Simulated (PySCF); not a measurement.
# C3H4F2Si: core binding energies at several levels of theory, part 3 of 4

PySCF 2.14.0. Atoms count from 0.

### Step 7. X-ray photoelectron lines: SCAN, X2C

Job settings and geometry (Å):

```
{"job": {"kind": "xps", "basis": "pcX-1"}, "charge": 0, "multiplicity": 1}
F      2.904201     0.738212     0.045264
C      2.198094    -0.408347     0.116848
F      2.615333    -1.092186     1.202010
C      0.761807    -0.123751     0.212261
C     -0.436848     0.076970     0.258161
Si    -2.245640     0.388932     0.366706
H      2.424346    -1.011208    -0.780980
H     -2.914925    -0.204391    -0.825616
H     -2.483290     1.859481     0.403581
H     -2.771470    -0.244034     1.609235
```

Method: delta-SCF UKS SCAN, pcX-1 on the ionised atom, pcseg-1 elsewhere, spin-free X2C.

What it wrote:

```text
ground state, core basis on atom 0 (F), 118 functions
  cycle   1  E = -606.30927082  |g| = 7.53e-01
  cycle   2  E = -606.11476569  |g| = 1.29e+00
  cycle   3  E = -606.38471355  |g| = 2.79e-01
  cycle   4  E = -606.40427692  |g| = 9.88e-02
  cycle   5  E = -606.40663155  |g| = 2.72e-02
  cycle   6  E = -606.40681749  |g| = 5.23e-03
  cycle   7  E = -606.40682531  |g| = 1.82e-03
  cycle   8  E = -606.40682384  |g| = 1.05e-03
  cycle   9  E = -606.40682303  |g| = 2.97e-04
  E(ground) = -606.43851871 Eh
hole in F 1s of atom 0
  cycle   1  E = -580.03879518  |g| = 2.57e+00
  cycle   2  E = -579.16700415  |g| = 2.41e+00
  cycle   3  E = -580.40140121  |g| = 9.56e-01
  cycle   4  E = -580.59384603  |g| = 7.58e-01
  cycle   5  E = -580.89194840  |g| = 2.01e-01
  cycle   6  E = -580.91042321  |g| = 8.34e-02
  cycle   7  E = -580.91293534  |g| = 2.90e-02
  cycle   8  E = -580.91322718  |g| = 5.64e-03
  cycle   9  E = -580.91324141  |g| = 2.47e-03
  cycle  10  E = -580.91324517  |g| = 7.56e-04
  cycle  11  E = -580.91324506  |g| = 4.23e-04
  E(ion) = -580.95126120 Eh   <S^2> = 0.7573   hole on atom = 1.000   binding energy = 693.544 eV
ground state, core basis on atom 1 (C), 118 functions
  cycle   1  E = -606.40922922  |g| = 3.87e-02
  cycle   2  E = -606.40903317  |g| = 4.99e-02
  cycle   3  E = -606.40945681  |g| = 1.02e-02
  cycle   4  E = -606.40947173  |g| = 3.83e-03
  cycle   5  E = -606.40947322  |g| = 2.26e-03
  cycle   6  E = -606.40947448  |g| = 4.29e-04
  E(ground) = -606.43775198 Eh
hole in C 1s of atom 1
  cycle   1  E = -594.96882715  |g| = 1.49e+00
  cycle   2  E = -587.01130207  |g| = 3.49e+00
  cycle   3  E = -594.79143538  |g| = 1.10e+00
  cycle   4  E = -595.26428035  |g| = 7.24e-01
  cycle   5  E = -595.47933552  |g| = 2.44e-01
  cycle   6  E = -595.48761766  |g| = 2.05e-01
  cycle   7  E = -595.50736300  |g| = 1.02e-02
  cycle   8  E = -595.50743125  |g| = 5.90e-03
  cycle   9  E = -595.50745830  |g| = 3.32e-03
  cycle  10  E = -595.50747093  |g| = 1.93e-03
  cycle  11  E = -595.50747759  |g| = 1.38e-03
  cycle  12  E = -595.50748122  |g| = 1.14e-03
  cycle  13  E = -595.50748390  |g| = 5.62e-04
  cycle  14  E = -595.50748567  |g| = 2.64e-04
  E(ion) = -595.53791375 Eh   <S^2> = 0.7739   hole on atom = 1.000   binding energy = 296.600 eV
ground state, core basis on atom 3 (C), 118 functions
  cycle   1  E = -606.41089946  |g| = 4.73e-02
  cycle   2  E = -606.40926248  |g| = 9.23e-02
  cycle   3  E = -606.41114972  |g| = 2.95e-02
  cycle   4  E = -606.41137530  |g| = 4.78e-03
  cycle   5  E = -606.41138034  |g| = 2.42e-03
  cycle   6  E = -606.41138096  |g| = 3.42e-04
  E(ground) = -606.44217985 Eh
hole in C 1s of atom 3
  cycle   1  E = -595.13820518  |g| = 1.51e+00
  cycle   2  E = -592.90530043  |g| = 2.41e+00
  cycle   3  E = -595.57719118  |g| = 4.56e-01
  cycle   4  E = -595.65076023  |g| = 3.64e-01
  cycle   5  E = -595.69168697  |g| = 2.16e-01
  cycle   6  E = -595.71271155  |g| = 4.60e-02
  cycle   7  E = -595.71373257  |g| = 1.80e-02
  cycle   8  E = -595.71414612  |g| = 8.15e-03
  cycle   9  E = -595.71436515  |g| = 5.33e-03
  cycle  10  E = -595.71443276  |g| = 2.00e-03
  cycle  11  E = -595.71443964  |g| = 5.70e-04
  cycle  12  E = -595.71443909  |g| = 3.05e-04
  E(ion) = -595.74471121 Eh   <S^2> = 0.8470   hole on atom = 1.000   binding energy = 291.093 eV
ground state, core basis on atom 4 (C), 118 functions
  cycle   1  E = -606.40974701  |g| = 6.42e-02
  cycle   2  E = -606.40184551  |g| = 1.84e-01
  cycle   3  E = -606.41067731  |g| = 1.08e-02
  cycle   4  E = -606.41070408  |g| = 3.70e-03
  cycle   5  E = -606.41070943  |g| = 1.61e-03
  cycle   6  E = -606.41070807  |g| = 2.14e-04
  E(ground) = -606.44107328 Eh
hole in C 1s of atom 4
  cycle   1  E = -595.14640247  |g| = 1.51e+00
  cycle   2  E = -593.86334970  |g| = 2.06e+00
  cycle   3  E = -595.45188033  |g| = 7.57e-01
  cycle   4  E = -595.63679799  |g| = 3.98e-01
  cycle   5  E = -595.70557686  |g| = 1.77e-01
  cycle   6  E = -595.72073961  |g| = 5.54e-02
  cycle   7  E = -595.72204776  |g| = 1.52e-02
  cycle   8  E = -595.72242732  |g| = 9.44e-03
  cycle   9  E = -595.72270637  |g| = 6.25e-03
  cycle  10  E = -595.72284488  |g| = 2.89e-03
  cycle  11  E = -595.72286218  |g| = 1.85e-03
  cycle  12  E = -595.72286492  |g| = 1.42e-03
  cycle  13  E = -595.72286625  |g| = 2.70e-04
  E(ion) = -595.75261357 Eh   <S^2> = 0.8537   hole on atom = 1.000   binding energy = 290.848 eV
ground state, core basis on atom 5 (Si), 130 functions
  cycle   1  E = -606.50563606  |g| = 1.85e-01
  cycle   2  E = -606.50274673  |g| = 1.15e-01
  cycle   3  E = -606.49568099  |g| = 1.97e-01
  cycle   4  E = -606.50613956  |g| = 1.36e-02
  cycle   5  E = -606.50617525  |g| = 5.64e-03
  cycle   6  E = -606.50618226  |g| = 8.29e-04
  cycle   7  E = -606.50618286  |g| = 2.59e-04
  E(ground) = -606.49391028 Eh
hole in Si 1s of atom 5
  cycle   1  E = -537.55310680  |g| = 4.35e+00
  cycle   2  E = -537.45246354  |g| = 2.16e+00
  cycle   3  E = -537.58734106  |g| = 1.28e+00
  cycle   4  E = -538.31954938  |g| = 7.26e-01
  cycle   5  E = -538.58459525  |g| = 1.88e-01
  cycle   6  E = -538.60123194  |g| = 6.11e-02
  cycle   7  E = -538.60280599  |g| = 1.96e-02
  cycle   8  E = -538.60295261  |g| = 7.19e-03
  cycle   9  E = -538.60297388  |g| = 2.40e-03
  cycle  10  E = -538.60297663  |g| = 6.17e-04
  cycle  11  E = -538.60297654  |g| = 2.77e-04
  E(ion) = -538.60000604 Eh   <S^2> = 0.7523   hole on atom = 1.000   binding energy = 1847.487 eV
hole in Si 2p of atom 5
  cycle   1  E = -602.20879497  |g| = 1.22e+00
  cycle   2  E = -601.98014038  |g| = 1.12e+00
  cycle   3  E = -602.21847155  |g| = 7.34e-01
  cycle   4  E = -602.50846271  |g| = 1.85e-01
  cycle   5  E = -602.52262911  |g| = 6.91e-02
  cycle   6  E = -602.52508928  |g| = 1.93e-02
  cycle   7  E = -602.52530628  |g| = 4.33e-03
  cycle   8  E = -602.52531480  |g| = 1.57e-03
  cycle   9  E = -602.52531539  |g| = 7.42e-04
  cycle  10  E = -602.52531726  |g| = 3.78e-04
  E(ion) = -602.52511777 Eh   <S^2> = 0.7516   hole on atom = 1.002   binding energy = 107.996 eV
  2p3/2 = 107.763 eV   2p1/2 = 108.384 eV
```

Run time: 24 s. Hardware: 1 thread of Arm Neoverse V1, shared host; peak memory 0.53 GiB.

Binding energies by hole, beside the orbital energy of the ground state; the difference holds orbital relaxation and, for a density functional, its self-interaction error:

```
       hole  stands for                       environment  ΔSCF (eV; 2p as the shell's mean)  −ε (eV)   ⟨S²⟩
  F1s on F0      F0, F2           fluorine of a CF2 group                             693.54    667.0  0.757
  C1s on C1          C1  propargylic sp3 CH bonded to 2 F                             296.60    279.0  0.774
  C1s on C3          C3                     alkyne carbon                             291.09    274.4  0.847
  C1s on C4          C4                     alkyne carbon                  290.85 (doubtful)    274.1  0.854
Si1s on Si5         Si5          silicon bonded to C, 3 H                            1847.49   1794.1  0.752
Si2p on Si5         Si5          silicon bonded to C, 3 H                             107.97     97.0  0.752
```

Each hole run stands for the others of its class of like atoms.

Doubtful: the ion did not converge, its hole moved, or its ⟨S²⟩ is well above 0.75. Rows just under that mark are hardly safer.

With the spin-orbit splitting: Si5 2p3/2 107.76, 2p1/2 108.38 eV. The table gives each 2p level as the mean over the whole 2p shell (two parts 2p3/2, one part 2p1/2), which differs a little from the single hole in the log.

### Step 8. Core-electron binding energies: SCAN, X2C

Settings changed since step 7:

```diff
@@ -1,2 +1,2 @@
-{"job": {"kind": "xps", "basis": "pcX-1"}, "charge": 0, "multiplicity": 1}
+{"job": {"kind": "xps", "basis": "def2-TZVP"}, "charge": 0, "multiplicity": 1}
 F      2.904201     0.738212     0.045264
```

With the program's defaults for keys left out, this is: delta-SCF UKS SCAN, def2-TZVP on the ionised atom, pcseg-1 elsewhere, spin-free X2C.

What it wrote:

```text
ground state, core basis on atom 0 (F), 125 functions
  cycle   1  E = -606.37051922  |g| = 7.45e-01
  cycle   2  E = -606.16974603  |g| = 1.30e+00
  cycle   3  E = -606.44758176  |g| = 2.70e-01
  cycle   4  E = -606.46552343  |g| = 1.02e-01
  cycle   5  E = -606.46805382  |g| = 2.91e-02
  cycle   6  E = -606.46825421  |g| = 5.78e-03
  cycle   7  E = -606.46826388  |g| = 2.49e-03
  cycle   8  E = -606.46826211  |g| = 1.17e-03
  cycle   9  E = -606.46826150  |g| = 2.59e-04
  E(ground) = -606.49943927 Eh
hole in F 1s of atom 0
  cycle   1  E = -580.08927698  |g| = 2.46e+00
  cycle   2  E = -579.22269723  |g| = 2.19e+00
  cycle   3  E = -580.38589348  |g| = 1.01e+00
  cycle   4  E = -580.65973634  |g| = 7.36e-01
  cycle   5  E = -580.93040325  |g| = 2.07e-01
  cycle   6  E = -580.95028247  |g| = 8.66e-02
  cycle   7  E = -580.95300032  |g| = 2.93e-02
  cycle   8  E = -580.95328734  |g| = 5.74e-03
  cycle   9  E = -580.95330250  |g| = 2.50e-03
  cycle  10  E = -580.95330695  |g| = 7.46e-04
  cycle  11  E = -580.95330829  |g| = 4.14e-04
  E(ion) = -580.99121497 Eh   <S^2> = 0.7571   hole on atom = 1.000   binding energy = 694.114 eV
ground state, core basis on atom 1 (C), 125 functions
  cycle   1  E = -606.43560527  |g| = 9.43e-02
  cycle   2  E = -606.43230572  |g| = 1.68e-01
  cycle   3  E = -606.43676090  |g| = 2.71e-02
  cycle   4  E = -606.43694143  |g| = 8.09e-03
  cycle   5  E = -606.43695525  |g| = 1.81e-03
  cycle   6  E = -606.43695543  |g| = 6.53e-04
  cycle   7  E = -606.43695763  |g| = 1.79e-04
  E(ground) = -606.46563769 Eh
hole in C 1s of atom 1
  cycle   1  E = -594.99789985  |g| = 1.47e+00
  cycle   2  E = -587.06427270  |g| = 3.34e+00
  cycle   3  E = -594.74508457  |g| = 1.14e+00
  cycle   4  E = -595.29632423  |g| = 7.07e-01
  cycle   5  E = -595.49980317  |g| = 2.28e-01
  cycle   6  E = -595.50259639  |g| = 2.17e-01
  cycle   7  E = -595.52464977  |g| = 1.15e-02
  cycle   8  E = -595.52473325  |g| = 5.48e-03
  cycle   9  E = -595.52475982  |g| = 3.17e-03
  cycle  10  E = -595.52477177  |g| = 2.15e-03
  cycle  11  E = -595.52477932  |g| = 1.50e-03
  cycle  12  E = -595.52478104  |g| = 1.14e-03
  cycle  13  E = -595.52478687  |g| = 5.75e-04
  cycle  14  E = -595.52478793  |g| = 2.87e-04
  E(ion) = -595.55523867 Eh   <S^2> = 0.7726   hole on atom = 1.000   binding energy = 296.887 eV
ground state, core basis on atom 3 (C), 125 functions
  cycle   1  E = -606.43356571  |g| = 2.43e-02
  cycle   2  E = -606.43329583  |g| = 4.02e-02
  cycle   3  E = -606.43362638  |g| = 1.75e-02
  cycle   4  E = -606.43370451  |g| = 4.26e-03
  cycle   5  E = -606.43370695  |g| = 1.14e-03
  cycle   6  E = -606.43370940  |g| = 3.49e-04
  E(ground) = -606.46523283 Eh
hole in C 1s of atom 3
  cycle   1  E = -595.16055514  |g| = 1.47e+00
  cycle   2  E = -592.91751987  |g| = 2.29e+00
  cycle   3  E = -595.55992479  |g| = 4.96e-01
  cycle   4  E = -595.67167798  |g| = 3.39e-01
  cycle   5  E = -595.69931390  |g| = 2.19e-01
  cycle   6  E = -595.72106785  |g| = 4.50e-02
  cycle   7  E = -595.72205971  |g| = 2.07e-02
  cycle   8  E = -595.72252852  |g| = 8.52e-03
  cycle   9  E = -595.72274943  |g| = 5.74e-03
  cycle  10  E = -595.72286515  |g| = 2.45e-03
  cycle  11  E = -595.72287149  |g| = 1.01e-03
  cycle  12  E = -595.72287329  |g| = 6.27e-04
  cycle  13  E = -595.72287363  |g| = 3.90e-04
  E(ion) = -595.75339780 Eh   <S^2> = 0.8449   hole on atom = 1.000   binding energy = 291.484 eV
ground state, core basis on atom 4 (C), 125 functions
  cycle   1  E = -606.43175627  |g| = 2.89e-02
  cycle   2  E = -606.43054068  |g| = 7.41e-02
  cycle   3  E = -606.43192458  |g| = 1.12e-02
  cycle   4  E = -606.43195600  |g| = 3.29e-03
  cycle   5  E = -606.43195843  |g| = 9.64e-04
  cycle   6  E = -606.43195559  |g| = 1.55e-04
  E(ground) = -606.46291307 Eh
hole in C 1s of atom 4
  cycle   1  E = -595.16765122  |g| = 1.47e+00
  cycle   2  E = -593.92286062  |g| = 1.91e+00
  cycle   3  E = -595.37981227  |g| = 8.44e-01
  cycle   4  E = -595.65935422  |g| = 3.52e-01
  cycle   5  E = -595.71011178  |g| = 1.95e-01
  cycle   6  E = -595.72804789  |g| = 5.84e-02
  cycle   7  E = -595.72948593  |g| = 1.44e-02
  cycle   8  E = -595.72982548  |g| = 9.22e-03
  cycle   9  E = -595.73010639  |g| = 6.37e-03
  cycle  10  E = -595.73027000  |g| = 3.02e-03
  cycle  11  E = -595.73030076  |g| = 1.83e-03
  cycle  12  E = -595.73030119  |g| = 1.50e-03
  cycle  13  E = -595.73030214  |g| = 5.02e-04
  cycle  14  E = -595.73030278  |g| = 1.15e-04
  E(ion) = -595.76033043 Eh   <S^2> = 0.8497   hole on atom = 1.000   binding energy = 291.232 eV
ground state, core basis on atom 5 (Si), 127 functions
  cycle   1  E = -606.45258677  |g| = 5.05e-02
  cycle   2  E = -606.45064396  |g| = 9.36e-02
  cycle   3  E = -606.45259305  |g| = 3.66e-02
  cycle   4  E = -606.45292794  |g| = 2.04e-03
  cycle   5  E = -606.45293048  |g| = 9.16e-04
  cycle   6  E = -606.45293029  |g| = 3.02e-04
  E(ground) = -606.44151149 Eh
hole in Si 1s of atom 5
  cycle   1  E = -537.48066304  |g| = 2.95e+00
  cycle   2  E = -536.66107568  |g| = 2.10e+00
  cycle   3  E = -537.16763373  |g| = 1.37e+00
  cycle   4  E = -538.20308149  |g| = 6.35e-01
  cycle   5  E = -538.38178491  |g| = 2.43e-01
  cycle   6  E = -538.40756173  |g| = 8.10e-02
  cycle   7  E = -538.41037983  |g| = 2.58e-02
  cycle   8  E = -538.41065131  |g| = 8.21e-03
  cycle   9  E = -538.41068404  |g| = 2.64e-03
  cycle  10  E = -538.41068948  |g| = 7.52e-04
  cycle  11  E = -538.41068834  |g| = 3.63e-04
  E(ion) = -538.40824043 Eh   <S^2> = 0.7521   hole on atom = 1.000   binding energy = 1851.280 eV
hole in Si 2p of atom 5
  cycle   1  E = -602.15467397  |g| = 1.18e+00
  cycle   2  E = -601.79383413  |g| = 1.15e+00
  cycle   3  E = -602.09606614  |g| = 7.98e-01
  cycle   4  E = -602.44323890  |g| = 2.19e-01
  cycle   5  E = -602.46358816  |g| = 8.08e-02
  cycle   6  E = -602.46681669  |g| = 2.51e-02
  cycle   7  E = -602.46717515  |g| = 6.12e-03
  cycle   8  E = -602.46719767  |g| = 1.89e-03
  cycle   9  E = -602.46719880  |g| = 1.08e-03
  cycle  10  E = -602.46719876  |g| = 3.95e-04
  E(ion) = -602.46890107 Eh   <S^2> = 0.7515   hole on atom = 1.003   binding energy = 108.100 eV
  2p3/2 = 107.873 eV   2p1/2 = 108.484 eV
```

It took 28 s on 1 thread of Arm Neoverse V1, shared host; peak memory 0.53 GiB.

Binding energies by hole, beside the orbital energy of the ground state; the difference holds orbital relaxation and, for a density functional, its self-interaction error:

```
       hole  stands for                       environment  ΔSCF (eV; 2p as the shell's mean)  −ε (eV)   ⟨S²⟩
  F1s on F0      F0, F2           fluorine of a CF2 group                             694.11    667.5  0.757
  C1s on C1          C1  propargylic sp3 CH bonded to 2 F                             296.89    278.9  0.773
  C1s on C3          C3                     alkyne carbon                             291.48    274.4  0.845
  C1s on C4          C4                     alkyne carbon                             291.23    274.1  0.850
Si1s on Si5         Si5          silicon bonded to C, 3 H                            1851.28   1795.0  0.752
Si2p on Si5         Si5          silicon bonded to C, 3 H                             108.08     97.0  0.752
```

Each hole run stands for the others of its class of like atoms.

With the spin-orbit splitting: Si5 2p3/2 107.87, 2p1/2 108.48 eV. The table gives each 2p level as the mean over the whole 2p shell (two parts 2p3/2, one part 2p1/2), which differs a little from the single hole in the log.

(Continued in part 4 of 4.)
